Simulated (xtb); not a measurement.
**GFN1-xTB run of CH9B2NSi (SMILES BC[SiH2]BN)**

We compute an optimisation with harmonic vibrations of CH9B2NSi. 

The results are computed with xtb 6.7.1.

4 further runs of the same task are left out: 4 set aside as unsound or not needed.

### 1 The structure to begin with

CH9B2NSi has 14 atoms, charge 0, and is taken as a singlet. As SMILES, `BC[SiH2]BN`. All atoms were displaced at random from a relaxed shape. The run starts from this shape.

Bond lengths: B1–C2 1.475 Å, C2–Si3 1.921 Å, Si3–B4 2.069 Å, B4–N5 1.307 Å, B1–H6 1.250 Å, B1–H7 1.181 Å, C2–H8 1.074 Å, C2–H9 1.106 Å, Si3–H10 1.457 Å, Si3–H11 1.392 Å, B4–H12 1.154 Å, N5–H13 1.020 Å, N5–H14 0.991 Å. Some angles: B1–C2–Si3 106.8°, C2–Si3–B4 111.5°, Si3–B4–N5 115.0°, B1–C2–H8 113.6°, B1–C2–H9 115.7°, Si3–C2–H8 106.6°, Si3–C2–H9 113.0°, C2–B1–H6 127.1°, C2–B1–H7 120.0°, C2–Si3–H10 105.5°.

### 2 An optimisation with harmonic vibrations at GFN1-xTB

Contents of .CHRG:

```
0
```

Contents of .UHF:

```
0
```

Contents of struc.tmol:

```
$coord
     -2.075561791721     -1.155491936164      2.683259918879  b
      0.264845116366     -2.528585835578      2.043701009260  c
      2.341540743763     -0.234382731237      0.147436432243  si
      0.429515850866      1.203736644125     -2.945516110454  b
     -1.008679113541      3.155275710288     -2.468265777680  n
     -2.485972511468      0.136154767279      4.618339470495  h
     -3.773253947563     -1.108740111840      1.236523392388  h
     -0.041347207607     -4.148251199734      0.858578167462  h
      1.271728990089     -3.399466120112      3.654238996234  h
      4.480616230533     -1.729893089005     -0.726713078486  h
      3.262555462383      1.497815823640      1.899533803213  h
      0.248385601821      0.278715706121     -4.912021807524  h
     -1.798679119941      4.224350470772     -3.864792281040  h
     -0.776450670086      4.201995010718     -0.933165657601  h
$end
```

The run is started by

```console
$ xtb struc.tmol --ohess extreme --gfn 1 > struc.out 2> xtb.err
```

What it wrote:

```text
* xtb version 6.7.1
[...]
          :  # basis functions                  44          :
[...]
          :  # electrons                        28          :
[...]
          :  Hamiltonian                  GFN1-xTB          :
[...]
          :  net charge                          0          :
          :  unpaired electrons                  0          :
[...]
   *** convergence criteria satisfied after 9 iterations ***
[...]
   *** GEOMETRY OPTIMIZATION CONVERGED AFTER 44 ITERATIONS ***
[...]
   *** convergence criteria satisfied after 3 iterations ***
[...]
         ::                     SUMMARY                     ::
         :::::::::::::::::::::::::::::::::::::::::::::::::::::
         :: total energy             -14.816276504525 Eh    ::
         :: gradient norm              0.000032446725 Eh/a0 ::
         :: HOMO-LUMO gap              3.890678011871 eV    ::
         ::.................................................::
         :: SCC energy               -14.998576144280 Eh    ::
         :: -> electrostatic           0.017595370427 Eh    ::
         :: repulsion energy           0.187061265007 Eh    ::
         :: dispersion energy         -0.004761625252 Eh    ::
         :: halogen bond corr.         0.000000000000 Eh    ::
         :: add. restraining           0.000000000000 Eh    ::
         :: total charge               0.000000000000 e     ::
         :::::::::::::::::::::::::::::::::::::::::::::::::::::
[...]
        14        2.0000           -0.4104141             -11.1679 (HOMO)
        15                         -0.2674344              -7.2773 (LUMO)
[...]
 projected vibrational frequencies (cm⁻¹)
eigval :       -0.00    -0.00    -0.00     0.00     0.00     0.00
eigval :       40.87    67.70   119.30   160.55   191.18   249.87
eigval :      419.25   486.32   582.39   611.03   625.52   649.46
eigval :      661.72   708.33   809.16   832.82   856.84   866.31
eigval :      874.37   989.67  1032.82  1073.28  1133.86  1247.49
eigval :     1289.48  1403.42  1543.71  2158.23  2168.84  2415.19
eigval :     2525.18  2552.56  2922.47  2947.40  3518.11  3593.64
 reduced masses (amu)
[...]
         ::                  THERMODYNAMIC                  ::
         :::::::::::::::::::::::::::::::::::::::::::::::::::::
         :: total free energy         -14.748010900703 Eh   ::
         ::.................................................::
         :: total energy              -14.816276504525 Eh   ::
         :: zero point energy           0.100987441403 Eh   ::
         :: G(RRHO) w/o ZPVE           -0.032721837581 Eh   ::
         :: G(RRHO) contrib.            0.068265603822 Eh   ::
         :::::::::::::::::::::::::::::::::::::::::::::::::::::
[...]
          | TOTAL ENERGY              -14.816276504525 Eh   |
          | TOTAL ENTHALPY            -14.705618234863 Eh   |
          | TOTAL FREE ENERGY         -14.748010900703 Eh   |
          | GRADIENT NORM               0.000032447867 Eh/α |
[...]
```

Standard error:

```text
normal termination of xtb
```

It took 1.7 s on 1 thread of Intel Xeon at 2.70GHz, shared host.

### 3 Results

At GFN1-xTB:

```
                   quantity          value
    total energy at the end   -14.81628 Eh
              dipole moment         2.42 D
                HOMO energy      -11.17 eV
                LUMO energy       -7.28 eV
              HOMO–LUMO gap        3.89 eV
          dispersion energy  -12.50 kJ/mol
 lowest harmonic wavenumber        41 cm⁻¹
highest harmonic wavenumber      3594 cm⁻¹
          zero-point energy   265.1 kJ/mol
```

At the final geometry: Bond lengths: B1–C2 1.538 Å, C2–Si3 1.937 Å, Si3–B4 1.987 Å, B4–N5 1.402 Å, B1–H6 1.189 Å, B1–H7 1.189 Å, C2–H8 1.099 Å, C2–H9 1.099 Å, Si3–H10 1.459 Å, Si3–H11 1.461 Å, B4–H12 1.207 Å, N5–H13 1.005 Å, N5–H14 1.005 Å. Some angles: B1–C2–Si3 111.6°, C2–Si3–B4 111.7°, Si3–B4–N5 122.2°, B1–C2–H8 112.2°, B1–C2–H9 112.5°, Si3–C2–H8 106.1°, Si3–C2–H9 106.2°, C2–B1–H6 121.1°, C2–B1–H7 120.9°, C2–Si3–H10 104.5°. All 36 modes are real, so the shape is a minimum at this level.
